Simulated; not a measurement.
# Zr3SiO8: the cell at several levels of theory

Cell and atoms of Zr3SiO8, tetragonal host are relaxed in turn with PBE, r2SCAN and PBEsol. This is a trial cell built on a prototype, not taken from a measured structure, and it needn't be the compound's ground state.

Code: an electronic-structure code. PAW datasets, plane waves, zero pressure. Computed, not measured; no magnetism was allowed, and the structure may never have been made.

### 1 Starting point

This is the cell as the run starts from it, not yet at rest; its lengths are not the crystal's.

It is orthorhombic, Pmm2 (No. 25); a = 3.443 Å, b = 6.886 Å, c = 4.997 Å in the conventional setting, 9.87 Å³ an atom. Around Zr lie 4 O at 1.99 Å; around Si lie 4 O at 1.99 Å; around O lie 1 Zr at 1.99 Å and 1 Si at 1.99 Å; around O lie 2 Zr at 1.99 Å; around O lie 2 Si at 1.99 Å.

Coordinates:

```
Zr Si O
1.0
     3.44307    0.00000    0.00000
     0.00000    6.88614    0.00000
     0.00000    0.00000    4.99715
Zr Si O
3 1 8
Direct
  0.00000 0.75000 0.00000
  0.00000 0.25000 0.00000
  0.50000 0.50000 0.50000
  0.50000 0.00000 0.50000
  0.50000 0.75000 0.69823
  0.50000 0.75000 0.19823
  0.00000 0.00000 0.30177
  0.00000 0.00000 0.80177
  0.50000 0.25000 0.69823
  0.50000 0.25000 0.19823
  0.00000 0.50000 0.30177
  0.00000 0.50000 0.80177
```

### 2 Relaxation with PBE

input.yaml reads:

```yaml
crystal:
  lattice:
    - [3.4430702, 0.0, 0.0]
    - [0.0, 6.8861404, 0.0]
    - [0.0, 0.0, 4.99714923]
  atoms:
    - { symbol: Zr, position: [0.0, 0.75, 0.0] }
    - { symbol: Si, position: [0.5, 0.0, 0.5] }
    - { symbol: O, position: [0.5, 0.75, 0.69822509] }
    - { symbol: O, position: [0.5, 0.75, 0.19822509] }
    - { symbol: O, position: [0.0, 0.0, 0.30177491] }
    - { symbol: O, position: [0.0, 0.0, 0.80177491] }
    - { symbol: Zr, position: [0.0, 0.25, 0.0] }
    - { symbol: Zr, position: [0.5, 0.5, 0.5] }
    - { symbol: O, position: [0.5, 0.25, 0.69822509] }
    - { symbol: O, position: [0.5, 0.25, 0.19822509] }
    - { symbol: O, position: [0.0, 0.5, 0.30177491] }
    - { symbol: O, position: [0.0, 0.5, 0.80177491] }
kpoints:
  mp_grid: { grid: [6, 4, 6] }
hamiltonian:
  xc: pbe
scf:
  occupations: { method: fermi_dirac, width: 0.02 }
relax:
  f_tol: 0.005
  cell: {}
```

The log of the run:

```text
Engine: dft, x86_64-unknown-linux-gnu
Pseudopotentials: kind: paw
Pseudopotential: Zr, paw, valence charge 12, recommended cutoff 420 eV (normal), Zr.paw
Pseudopotential: Si, paw, valence charge 4, recommended cutoff 420 eV (normal), Si.paw
Pseudopotential: O, paw, valence charge 6, recommended cutoff 420 eV (normal), O.paw
Functional definition: PBE
  parameter kappa = 0.804
  parameter beta = 0.06672455060314922
  exchange = pbe_x(kappa = kappa, mu = beta*pi^2/3)
  correlation = pbe_c(beta = beta)
Crystal: 12 atoms, lattice volume = 118.480 Å³
Basis set: ecut = 420 eV, 2293 PW (Γ), exchange–correlation on 48×96×72 points (8 copies of the dense FFT grid, shifted against one another)
Bands: 56, of which v1, the nominal top of the filled ones, is band 44 counted from 1 (43 counted from 0)
Symmetry: 4 space group operations
Space group: Pmm2 (ITA 25), of the structure as read, at distance tolerance 4.9e-5 Å
k-points: 48 of 144 (time reversal used)
Non-local potential: Zr, projectors of the file, l = 0: 3, l = 1: 2, l = 2: 2, l = 3: 2
Non-local potential: Si, projectors of the file, l = 0: 2, l = 1: 2, l = 2: 2
Non-local potential: O, projectors of the file, l = 0: 2, l = 1: 2, l = 2: 1
PAW form: soft (Blöchl's): semilocal exchange-correlation on the pseudo side does not see the compensation charge
PAW one-centre angular grid: Zr, 590 points (default); XC on 64 Gauss nodes
PAW one-centre angular grid: Si, 110 points (default); XC on 64 Gauss nodes
PAW one-centre angular grid: O, 110 points (default); XC on 64 Gauss nodes
Initial density: superposition of atomic densities (neutral atoms: chi_scale 0, normalization atom), corrected by the library's trained network
Initial wavefunctions: pseudopotential atomic-orbital guess
Functional: x = pbe(κ = 0.804, μ = 0.2195149727645171), c = pbe(β = 0.06672455060314922)
SCF iter   1: F=—  HF=-17740.088052 eV  |F-HF|=—  |Δ(HF+E_count)|=         —  Δρ=5.69e-3  dr2=2.53e-2  ethr=1.77e-3  ⟨swp⟩=6.2  Hψ=10470  notcnv=0  defer=94
preconditioner: auto → Resta (q_TF=auto, 2.596 Å⁻¹)  ε∞=4.4  [insulator: Δε(μ)=2.333 eV  Ē_g=16.773 eV  σ=0.020 eV  W_gap=1.00  n_scr=38 (ndim 8)  ℏωp=30.9 eV  f_vac=0.009  D(μ)=0.00/eV (n_scr^D=0)  ε∞_Penn≈4.4]
SCF iter   2: F=—  HF=-17740.084240 eV  |F-HF|=—  |Δ(HF+E_count)|=   3.81e-3  Δρ=2.96e-3  dr2=3.92e-3  ethr=2.88e-5  ⟨swp⟩=2.1  Hψ=4509  notcnv=0  defer=288
SCF iter   3: F=—  HF=-17740.084585 eV  |F-HF|=—  |Δ(HF+E_count)|=   3.45e-4  Δρ=1.31e-3  dr2=1.22e-3  ethr=4.46e-6  ⟨swp⟩=2.0  Hψ=3748  notcnv=0  defer=288
SCF iter   4: F=—  HF=-17740.084833 eV  |F-HF|=—  |Δ(HF+E_count)|=   2.48e-4  Δρ=2.90e-4  dr2=8.08e-5  ethr=1.38e-6  ⟨swp⟩=2.0  Hψ=3586  notcnv=0  defer=288
SCF iter   5: F=—  HF=-17740.084476 eV  |F-HF|=—  |Δ(HF+E_count)|=   3.57e-4  Δρ=1.28e-4  dr2=1.56e-5  ethr=9.18e-8  ⟨swp⟩=2.0  Hψ=3785  notcnv=0  defer=288
SCF iter   6: F=—  HF=-17740.084480 eV  |F-HF|=—  |Δ(HF+E_count)|=   4.27e-6  Δρ=3.92e-5  dr2=1.98e-6  ethr=1.77e-8  ⟨swp⟩=2.0  Hψ=3574  notcnv=0  defer=288
SCF iter   7: F=—  HF=-17740.084481 eV  |F-HF|=—  |Δ(HF+E_count)|=   8.53e-7  Δρ=2.00e-5  dr2=4.06e-7  ethr=2.25e-9  ⟨swp⟩=2.0  Hψ=3889  notcnv=0  defer=288
SCF iter   8: F=-17740.084481 eV  HF=-17740.084481 eV  |F-HF|=1.82e-8  |Δ(HF+E_count)|=   8.06e-8  Δρ=4.56e-6  dr2=2.42e-8  ethr=1.14e-10  ⟨swp⟩=4.2  Hψ=8632  notcnv=0
SCF 1 converged in 8 iterations: F = -17740.084481 eV  dr2 = 2.42e-8
relax step   1: F+E_penalty+E_count = -17740.08448081 eV  Δ(F+E_penalty+E_count) = +0.000e0 eV  max|allowed force component| = 3.991e0 eV/Å  Δτ_max = 0.0000 Å  P = +26.207 GPa  Ω = 118.480 Å³  (8 SCF iters, dr2 threshold 1.00e-7 eV, accepted)
[... from here on, the SCF cycles and remarks between the steps are left out ...]
relax step   2: F+E_penalty+E_count = -17741.95579218 eV  Δ(F+E_penalty+E_count) = -1.871e0 eV  max|allowed force component| = 1.812e0 eV/Å  Δτ_max = 0.1941 Å  P = -4.013 GPa  Ω = 130.177 Å³  energy of the carried Pulay correction = -6.036e-2 eV  (9 SCF iters, dr2 threshold 1.20e-6 eV, accepted)
relax step   3: F+E_penalty+E_count = -17742.40484975 eV  Δ(F+E_penalty+E_count) = -4.491e-1 eV  max|allowed force component| = 1.852e0 eV/Å  Δτ_max = 0.0943 Å  P = -2.245 GPa  Ω = 129.788 Å³  energy of the carried Pulay correction = -5.844e-2 eV  (7 SCF iters, dr2 threshold 1.20e-6 eV, accepted)
relax step   4: F+E_penalty+E_count = -17742.72673351 eV  Δ(F+E_penalty+E_count) = -3.219e-1 eV  max|allowed force component| = 1.281e0 eV/Å  Δτ_max = 0.1949 Å  P = +1.925 GPa  Ω = 130.775 Å³  energy of the carried Pulay correction = -6.329e-2 eV  (7 SCF iters, dr2 threshold 1.20e-6 eV, accepted)
relax step   5: F+E_penalty+E_count = -17742.75982870 eV  Δ(F+E_penalty+E_count) = -3.310e-2 eV  max|allowed force component| = 1.048e0 eV/Å  Δτ_max = 0.1980 Å  P = +0.153 GPa  Ω = 132.864 Å³  energy of the carried Pulay correction = -7.343e-2 eV  (8 SCF iters, dr2 threshold 1.20e-6 eV, accepted)
relax step   6: F+E_penalty+E_count = -17742.78624191 eV  Δ(F+E_penalty+E_count) = -2.641e-2 eV  max|allowed force component| = 4.564e-1 eV/Å  Δτ_max = 0.1239 Å  P = -0.679 GPa  Ω = 133.852 Å³  energy of the carried Pulay correction = -7.818e-2 eV  (8 SCF iters, dr2 threshold 1.20e-6 eV, accepted)
relax step   7: F+E_penalty+E_count = -17742.84013411 eV  Δ(F+E_penalty+E_count) = -5.389e-2 eV  max|allowed force component| = 1.964e-1 eV/Å  Δτ_max = 0.0615 Å  P = -0.434 GPa  Ω = 133.276 Å³  energy of the carried Pulay correction = -7.541e-2 eV  (7 SCF iters, dr2 threshold 1.20e-6 eV, accepted)
relax step   8: F+E_penalty+E_count = -17742.84869638 eV  Δ(F+E_penalty+E_count) = -8.562e-3 eV  max|allowed force component| = 5.210e-2 eV/Å  Δτ_max = 0.0167 Å  P = +0.100 GPa  Ω = 133.111 Å³  energy of the carried Pulay correction = -7.462e-2 eV  (6 SCF iters, dr2 threshold 1.20e-6 eV, accepted)
relax step   9: F+E_penalty+E_count = -17742.84956056 eV  Δ(F+E_penalty+E_count) = -8.642e-4 eV  max|allowed force component| = 3.472e-2 eV/Å  Δτ_max = 0.0041 Å  P = -0.020 GPa  Ω = 133.093 Å³  energy of the carried Pulay correction = -7.454e-2 eV  (5 SCF iters, dr2 threshold 4.85e-7 eV, accepted)
relax step  10: F+E_penalty+E_count = -17742.85066856 eV  Δ(F+E_penalty+E_count) = -1.108e-3 eV  max|allowed force component| = 3.554e-2 eV/Å  Δτ_max = 0.0164 Å  P = -0.058 GPa  Ω = 133.159 Å³  energy of the carried Pulay correction = -7.486e-2 eV  (7 SCF iters, dr2 threshold 9.68e-8 eV, accepted)
relax step  11: F+E_penalty+E_count = -17742.85119512 eV  Δ(F+E_penalty+E_count) = -5.266e-4 eV  max|allowed force component| = 1.562e-2 eV/Å  Δτ_max = 0.0153 Å  P = +0.022 GPa  Ω = 133.176 Å³  energy of the carried Pulay correction = -7.493e-2 eV  (7 SCF iters, dr2 threshold 7.90e-8 eV, accepted)
relax step  12: F+E_penalty+E_count = -17742.85103578 eV  Δ(F+E_penalty+E_count) = +1.593e-4 eV  max|allowed force component| = 9.056e-3 eV/Å  Δτ_max = 0.0047 Å  P = +0.010 GPa  Ω = 133.224 Å³  energy of the carried Pulay correction = -7.517e-2 eV  (6 SCF iters, dr2 threshold 1.53e-8 eV, accepted)
relax step  13: F+E_penalty+E_count = -17742.85086305 eV  Δ(F+E_penalty+E_count) = +1.727e-4 eV  max|allowed force component| = 1.184e-2 eV/Å  Δτ_max = 0.0022 Å  P = -0.018 GPa  Ω = 133.260 Å³  energy of the carried Pulay correction = -7.534e-2 eV  (6 SCF iters, dr2 threshold 5.13e-9 eV, accepted)
relax step  14: F+E_penalty+E_count = -17742.85096369 eV  Δ(F+E_penalty+E_count) = -1.006e-4 eV  max|allowed force component| = 1.959e-3 eV/Å  Δτ_max = 0.0004 Å  P = +0.007 GPa  Ω = 133.241 Å³  energy of the carried Pulay correction = -7.525e-2 eV  (4 SCF iters, dr2 threshold 8.77e-9 eV, accepted)
relax step  15: F+E_penalty+E_count = -17743.01785010 eV  Δ(F+E_penalty+E_count) = -1.669e-1 eV  max|allowed force component| = 1.696e-2 eV/Å  Δτ_max = 0.0000 Å  P = +1.783 GPa  Ω = 133.241 Å³  stress off target by 2.84e0 GPa  SCF on the basis re-selected at this cell (its energy is not comparable with the rows above)  (9 SCF iters)
relax step  16: F+E_penalty+E_count = -17743.02451579 eV  Δ(F+E_penalty+E_count) = -6.666e-3 eV  max|allowed force component| = 1.638e-1 eV/Å  Δτ_max = 0.0301 Å  P = +0.065 GPa  Ω = 134.968 Å³  energy of the carried Pulay correction = -8.510e-3 eV  (6 SCF iters, dr2 threshold 1.20e-6 eV, accepted)
relax step  17: F+E_penalty+E_count = -17743.02386464 eV  Δ(F+E_penalty+E_count) = +6.511e-4 eV  max|allowed force component| = 8.384e-2 eV/Å  Δτ_max = 0.0144 Å  P = +0.014 GPa  Ω = 135.220 Å³  energy of the carried Pulay correction = -9.833e-3 eV  (6 SCF iters, dr2 threshold 1.20e-6 eV, accepted)
relax step  18: F+E_penalty+E_count = -17743.02393457 eV  Δ(F+E_penalty+E_count) = -6.993e-5 eV  max|allowed force component| = 1.548e-2 eV/Å  Δτ_max = 0.0091 Å  P = -0.152 GPa  Ω = 135.350 Å³  energy of the carried Pulay correction = -1.050e-2 eV  (5 SCF iters, dr2 threshold 4.39e-7 eV, accepted)
relax step  19: F+E_penalty+E_count = -17743.02429379 eV  Δ(F+E_penalty+E_count) = -3.592e-4 eV  max|allowed force component| = 9.654e-3 eV/Å  Δτ_max = 0.0058 Å  P = +0.036 GPa  Ω = 135.295 Å³  energy of the carried Pulay correction = -1.023e-2 eV  (6 SCF iters, dr2 threshold 1.75e-7 eV, accepted)
relax step  20: F+E_penalty+E_count = -17743.02437992 eV  Δ(F+E_penalty+E_count) = -8.613e-5 eV  max|allowed force component| = 3.455e-3 eV/Å  Δτ_max = 0.0022 Å  P = -0.004 GPa  Ω = 135.286 Å³  energy of the carried Pulay correction = -1.018e-2 eV  (6 SCF iters, dr2 threshold 2.26e-8 eV, accepted)
relax step  21: F+E_penalty+E_count = -17743.03579897 eV  Δ(F+E_penalty+E_count) = -1.142e-2 eV  max|allowed force component| = 3.437e-3 eV/Å  Δτ_max = 0.0000 Å  P = +0.030 GPa  Ω = 135.286 Å³  stress off target by 1.15e-1 GPa  SCF on the basis re-selected at this cell (its energy is not comparable with the rows above)  (6 SCF iters)
relax step  22: F+E_penalty+E_count = -17743.03546147 eV  Δ(F+E_penalty+E_count) = +3.375e-4 eV  max|allowed force component| = 2.656e-3 eV/Å  Δτ_max = 0.0017 Å  P = -0.031 GPa  Ω = 135.372 Å³  energy of the carried Pulay correction = -3.902e-4 eV  (6 SCF iters, dr2 threshold 3.31e-8 eV, accepted)
relax step  23: F+E_penalty+E_count = -17743.03549766 eV  Δ(F+E_penalty+E_count) = -3.619e-5 eV  max|allowed force component| = 2.699e-3 eV/Å  Δτ_max = 0.0011 Å  P = -0.029 GPa  Ω = 135.369 Å³  energy of the carried Pulay correction = -3.709e-4 eV  (5 SCF iters, dr2 threshold 1.51e-8 eV, accepted)
relax step  24: F+E_penalty+E_count = -17743.03559060 eV  Δ(F+E_penalty+E_count) = -9.295e-5 eV  max|allowed force component| = 4.647e-3 eV/Å  Δτ_max = 0.0024 Å  P = -0.004 GPa  Ω = 135.355 Å³  energy of the carried Pulay correction = -2.955e-4 eV  (6 SCF iters, dr2 threshold 7.34e-9 eV, accepted)
relax step  25: F+E_penalty+E_count = -17743.03586180 eV  Δ(F+E_penalty+E_count) = -2.712e-4 eV  max|allowed force component| = 4.615e-3 eV/Å  Δτ_max = 0.0000 Å  P = -0.003 GPa  Ω = 135.355 Å³  stress off target by 1.40e-2 GPa  SCF on the basis re-selected at this cell (its energy is not comparable with the rows above)  (5 SCF iters)
basis re-selected at this cell: Δ(F+E_penalty+E_count) = -2.712e-4 eV, ΔP = +0.001 GPa vs the last step (what re-selecting the basis moved, of the pressure what is left beyond the Pulay correction that the steps carried, after the strain that the cell walked since its last selection, with what the two solves' SCF thresholds leave and, on support functions, any second-order correction that the steps lacked; it is no measure of the basis error at this ecutwfc). This SCF's stress stands 1.40e-2 GPa from its target on what of the cell is left free (relax.cell.stress_tol is 5.00e-2 GPa) and its largest allowed force component is 4.62e-3 eV/Å (relax.f_tol is 5.00e-3 eV/Å): within both
SCF converged after 5 iterations
Free energy (F): -17743.035862 eV
Harris-Foulkes:  -17743.035862 eV  (|F-HF|=9.09e-11)
Internal energy: -17743.035862 eV  (E = F + TS)
E sigma→0 (E₀):  -17743.035862 eV
Fermi energy:    11.332903 eV
--- Per-component energies (eV) ---
  E_band       = -288.228857
  E_kinetic    = 2457.846408
  E_local      = -4615.793215  (includes V_loc(G=0)·N_el)
  E_nonlocal   = 632.946270
  E_hartree    = 1572.069560
  E_xc         = -1137.638011
  E_vxc        = -1382.401022  (∫ρ·V_xc dr)
  E_paw        = -10636.321262  (= ΣΔE_a)
  E_vpaw       = -524.986235  (= ΣTr[D̂ρ^β])
  E_aug_tail   = 0.019867  (compensation charges beyond the density's cutoff)
  E_ewald      = -6016.165479
  E_smearing   = -0.000000  (= −TS)
  E_closure    = 0.000000  (closes the sum)
  Σ components = -17743.035862   (vs F -17743.035862, Δ=0.00e0)
--- Forces (eV/Å), atoms counted from 1 ---
  atom   1  Zr     0.00000000     0.00353228     0.00169762
  atom   2  Si    -0.00000000    -0.00000000     0.00461488
  atom   3  O      0.00000000    -0.00177270    -0.00203567
  atom   4  O     -0.00000000    -0.00025568    -0.00185245
  atom   5  O      0.00000000     0.00000000     0.00063430
  atom   6  O     -0.00000000     0.00000000     0.00210961
  atom   7  Zr     0.00000000    -0.00353228     0.00169762
  atom   8  Zr    -0.00000000     0.00000000    -0.00010366
  atom   9  O      0.00000000     0.00177270    -0.00203567
  atom  10  O     -0.00000000     0.00025568    -0.00185245
  atom  11  O      0.00000000     0.00000000    -0.00078283
  atom  12  O     -0.00000000     0.00000000    -0.00209860
  max |Σ_I F_I| component: 7.28e-6 eV/Å
--- Stress (GPa, compression-positive) ---
       -0.007030       0.000000       0.000000
        0.000000       0.011386      -0.000000
        0.000000      -0.000000      -0.013965
  P = ⅓ Tr σ = -0.0032 GPa (-0.032 kbar)
--- Band table (eV; the first three rows and the last of 48) ---
  k-point 0: bands = ["-38.4234", "-37.5892", "-37.5686", "-16.7121", "-16.4552", "-16.3748", "-16.2950", "-15.8253", "-15.8209", "-15.6698", "-15.6025", "-15.5824", "-8.6308", "-7.5740", "-7.4525", "-6.6789", "-6.5754", "-6.5727", "-6.4781", "-5.7092", "4.0588", "4.4429", "4.7349", "5.0794", "5.1158", "5.1638", "5.7917", "5.9475", "6.1963", "6.6469", "7.0823", "7.1949", "7.4222", "8.0029", "8.0087", "8.0822", "8.1181", "8.1910", "8.5929", "8.6779", "8.7697", "9.3188", "9.6008", "9.9123", "12.7071", "13.8177", "14.0708", "14.4069", "14.6725", "14.7635", "15.4221", "15.4798", "16.2269", "16.5094", "16.9742", "17.2077"]
[... 3 lines left out ...]
--- Relaxed structure (22 steps of the walk, 22 accepted, 3 SCFs on fresh bases) ---
  F+E_penalty+E_count = -17743.03586180 eV   max|allowed force component| = 4.615e-3 eV/Å   (the final SCF, on the basis selected at the relaxed cell)
  cell:  # Å, volume = 135.3553 Å³
    - [3.467937355434217, -3.0960416918506974e-33, 5.787419291081619e-17]
    - [-6.192083383701395e-33, 7.141326729146994, -5.0038742138283656e-33]
    - [8.399653847927834e-17, -3.631222240930386e-33, 5.465440300459337]
  atoms:
    - { symbol: Zr, position: [-2.2986405523636988e-18, 0.7428679583855007, -0.009510276284810647] }
    - { symbol: Si, position: [0.5, -5.709093954173455e-19, 0.5246492070894843] }
    - { symbol: O, position: [0.5, 0.7843515114410136, 0.6576926126351933] }
    - { symbol: O, position: [0.5, 0.7347644602084943, 0.17687082353946054] }
    - { symbol: O, position: [2.3909769854473795e-17, -5.709093954173456e-19, 0.40069795257334095] }
    - { symbol: O, position: [2.147773779827554e-17, -5.709093954173455e-19, 0.8906357891941306] }
    - { symbol: Zr, position: [-2.298640552363703e-18, 0.25713204161449943, -0.009510276284810647] }
    - { symbol: Zr, position: [0.5, 0.5, 0.47569745802717905] }
    - { symbol: O, position: [0.5, 0.21564848855898663, 0.6576926126351933] }
    - { symbol: O, position: [0.5, 0.26523553979150555, 0.17687082353946054] }
    - { symbol: O, position: [-3.3003048121402064e-18, 0.5, 0.2881203999221766] }
    - { symbol: O, position: [-7.65757081046762e-18, 0.5, 0.7700928734140005] }
```

Wall time 1.8 min (1 × NVIDIA H100 80GB HBM3 with 2 threads of AMD EPYC 7R13 (Zen 3), shared host); peak host memory 1.3 GiB.

Ionic steps:

```csv
step,energy change (meV/atom),largest force (eV/Å),pressure (GPa),volume (Å³/atom)
1,0.0,3.9905,26.21,9.873
2,-155.9,1.8118,-4.01,10.848
3,-193.4,1.8517,-2.24,10.816
4,-220.2,1.2815,1.93,10.898
5,-222.9,1.0482,0.15,11.072
6,-225.1,0.4564,-0.68,11.154
7,-229.6,0.1964,-0.43,11.106
8,-230.4,0.0521,0.10,11.093
9,-230.4,0.0347,-0.02,11.091
10,-230.5,0.0355,-0.06,11.097
11,-230.6,0.0156,0.02,11.098
12,-230.5,0.0091,0.01,11.102
13,-230.5,0.0118,-0.02,11.105
14,-230.5,0.0020,0.01,11.103
15,-244.4,0.0170,1.78,11.103
16,-245.0,0.1638,0.06,11.247
17,-244.9,0.0838,0.01,11.268
18,-245.0,0.0155,-0.15,11.279
19,-245.0,0.0097,0.04,11.275
20,-245.0,0.0035,0.00,11.274
21,-245.9,0.0034,0.03,11.274
22,-245.9,0.0027,-0.03,11.281
23,-245.9,0.0027,-0.03,11.281
24,-245.9,0.0046,0.00,11.280
25,-245.9,0.0046,0.00,11.280
```

Steps 15, 21 solve the same cell on a plane-wave basis chosen anew, so the energy can jump there without a move.

The table lists every geometry solved, with passes on a fresh basis, whose energies don't compare exactly with the rows above.

|  | before | after | change |
| --- | --- | --- | --- |
| a (Å) | 3.443 | 3.468 | +0.72 % |
| b (Å) | 6.886 | 7.141 | +3.71 % |
| c (Å) | 4.997 | 5.465 | +9.37 % |
| volume (Å³/atom) | 9.873 | 11.280 | +14.24 % |
| shortest distance (Å) | 1.986 | 1.703 | -14.25 % |
| space group | Pmm2 | Pmm2 | same |

(Part 1 of 3 ends here.)
